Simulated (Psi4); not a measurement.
# GaNH3 (SMILES [NH2][GaH]): U-wB97X-V/def2-TZVP

What is the vertical ionisation energy of GaNH3 at U-wB97X-V/def2-TZVP? 

The calculation is run with Psi4 1.11.

### 1 The system as given

GaNH3: 5 atoms, total charge 0, spin state doublet. As SMILES, `[NH2][GaH]`. The shape is that of a PBE0-D4/def2-TZVP optimisation. This is one conformer, not always the lowest.

Bond lengths: N1–Ga2 1.825 Å, N1–H3 1.008 Å, N1–H4 1.006 Å, Ga2–H5 1.594 Å. Angles: N1–Ga2–H5 116.9°, Ga2–N1–H3 123.8°, Ga2–N1–H4 124.3°, H3–N1–H4 111.9°.

### 2 The energy at U-wB97X-V/def2-TZVP

gah3n.in

```
memory 2200 mb

molecule mol {
  0 2
  N     -0.211900    -0.684000     0.064700
  Ga     0.815500     0.782900     0.417000
  H     -0.946800    -0.701300    -0.625100
  H     -0.115200    -1.569300     0.532000
  H      0.508200     2.097900    -0.430100
  symmetry c1
}

set basis def2-TZVP
set reference uks
set puream true
set e_convergence 1e-09
set d_convergence 1e-08
set scf_type pk
set dft_radial_points 99
set dft_spherical_points 590
set maxiter 100

e, wfn = energy("wb97x-v", return_wfn=True)
print_variables()
```

Started as:

```console
psi4 -n 1 gah3n.in gah3n.out
```

gah3n.out:

```text
[...]
  Running in c1 symmetry.
[...]
  Nuclear repulsion =   95.419926874908640
[...]
  Multiplicity = 2
[...]
  Nalpha       = 21
  Nbeta        = 20
[...]
    Number of basis functions: 97
[...]
   @UKS iter   1: -1979.27004095108100   -1.93841e+00   3.33339e-02 ADIIS/DIIS
[...]
   @UKS iter  14: -1981.20373107892487   -3.43334e-11   8.76428e-09 DIIS
[...]
   @S^2 Observed:                7.531634989E-01
[...]
    Orbital Energies [Eh]
    ---------------------
    Alpha Occupied:
       1A   -372.383399     2A    -45.945299     3A    -40.690089
       4A    -40.688249     5A    -40.686268     6A    -14.382987
       7A     -5.592097     8A     -3.880794     9A     -3.874940
      10A     -3.870250    11A     -0.974482    12A     -0.935705
      13A     -0.934296    14A     -0.931327    15A     -0.929030
      16A     -0.911019    17A     -0.586481    18A     -0.565772
      19A     -0.441248    20A     -0.362349    21A     -0.283455
    Alpha Virtual:
      22A      0.038132    23A      0.094565    24A      0.151679
      25A      0.174889    26A      0.183657    27A      0.253024
[...]
  @UKS Final Energy: -1981.20373107892487
   => Energetics <=
    Nuclear Repulsion Energy =             95.4199268749086400
    One-Electron Energy =               -2950.4676392682340520
    Two-Electron Energy =                 937.6653925798095770
    DFT Exchange-Correlation Energy =     -63.9922575814421464
    Empirical Dispersion Energy =           0.0000000000000000
    VV10 Nonlocal Energy =                  0.1708463160332497
    Total Energy =                      -1981.2037310789248750
[...]
 Multipole Moments:
 ------------------------------------------------------------------------------------
     Multipole            Electronic (a.u.)      Nuclear  (a.u.)        Total (a.u.)
 ------------------------------------------------------------------------------------
 L = 1.  Multiply by 2.5417464519 to convert [e a0] to [Debye]
 Dipole X            :          3.4073514           -3.5661113           -0.1587599
 Dipole Y            :          3.0183358           -3.3622894           -0.3439536
 Dipole Z            :          1.9492273           -1.9542468           -0.0050195
 Magnitude           :                                                    0.3788588
[...]
```

It took 1.8 min on 1 thread of Intel Xeon Platinum 8259CL at 2.50GHz (Skylake/Cascade Lake), shared host; peak memory 1.2 GiB.

### 3 The singlet cation at the same level

gah3n.in

```
memory 2.2 GB

molecule {
  1 1
  N     -0.211900    -0.684000     0.064700
  Ga     0.815500     0.782900     0.417000
  H     -0.946800    -0.701300    -0.625100
  H     -0.115200    -1.569300     0.532000
  H      0.508200     2.097900    -0.430100
  symmetry c1
  no_reorient
  no_com
}

set {
  basis def2-TZVP
  puream true
  e_convergence 1e-09
  d_convergence 1e-08
  scf_type pk
  dft_radial_points 99
  dft_spherical_points 590
}

energy('wb97x-v')
print_variables()
```

Started as:

```console
psi4 -n 1 gah3n.in gah3n.out
```

gah3n.out:

```text
[...]
  Running in c1 symmetry.
[...]
  Nuclear repulsion =   95.419926874908640
[...]
  Multiplicity = 1
[...]
  Nalpha       = 20
  Nbeta        = 20
[...]
    Number of basis functions: 97
[...]
   @RKS iter   1: -1979.23830268105894   -1.90667e+00   3.20939e-02 DIIS/ADIIS
[...]
   @RKS iter  13: -1980.91291084292243   -4.32010e-12   3.87468e-09 DIIS
[...]
    Orbital Energies [Eh]
    ---------------------
    Doubly Occupied:
       1A   -372.692294     2A    -46.251687     3A    -40.996220
       4A    -40.996173     5A    -40.991726     6A    -14.615457
       7A     -5.898540     8A     -4.185656     9A     -4.184902
      10A     -4.173211    11A     -1.247956    12A     -1.241751
      13A     -1.241335    14A     -1.233691    15A     -1.231662
      16A     -1.160586    17A     -0.805858    18A     -0.798581
      19A     -0.679287    20A     -0.584333
[...]
  @RKS Final Energy: -1980.91291084292243
   => Energetics <=
    Nuclear Repulsion Energy =             95.4199268749086400
    One-Electron Energy =               -2938.8638551630820075
    Two-Electron Energy =                 926.2353609610980811
    DFT Exchange-Correlation Energy =     -63.8727031400215353
    Empirical Dispersion Energy =           0.0000000000000000
    VV10 Nonlocal Energy =                  0.1683596241744290
    Total Energy =                      -1980.9129108429224289
[...]
 Multipole Moments:
 ------------------------------------------------------------------------------------
     Multipole            Electronic (a.u.)      Nuclear  (a.u.)        Total (a.u.)
 ------------------------------------------------------------------------------------
 L = 1.  Multiply by 2.5417464519 to convert [e a0] to [Debye]
 Dipole X            :        -42.4005940           43.9236602            1.5230663
 Dipole Y            :        -35.5040549           36.4890997            0.9850448
 Dipole Z            :        -23.3152227           24.2956419            0.9804192
 Magnitude           :                                                    2.0618598
[...]
```

Run time: 91 s. Hardware: 1 thread of Intel Xeon Platinum 8259CL at 2.50GHz (Skylake/Cascade Lake), shared host; peak memory 1.2 GiB.

### 4 Summary of results

Level: U-wB97X-V/def2-TZVP.

| quantity | value |
| --- | --- |
| doublet GaNH3: total energy | -1981.20373 Eh |
| doublet GaNH3: dipole moment | 0.96 D |
| doublet GaNH3: HOMO energy (highest over α and β) | -7.71 eV |
| doublet GaNH3: LUMO energy (lowest over α and β) | -0.40 eV |
| doublet GaNH3: ⟨S²⟩ | 0.753 |
| singlet cation: total energy | -1980.91291 Eh |
| singlet cation: HOMO energy | -15.90 eV |
| singlet cation: LUMO energy | -8.08 eV |
| singlet cation: HOMO–LUMO gap | 7.82 eV |
| vertical ionisation energy (to the singlet cation) | 7.914 eV |

In words: The vertical ionisation energy comes to 7.91 eV (182 kcal/mol). Only the singlet of the ionised species was computed; a triplet could lie lower.
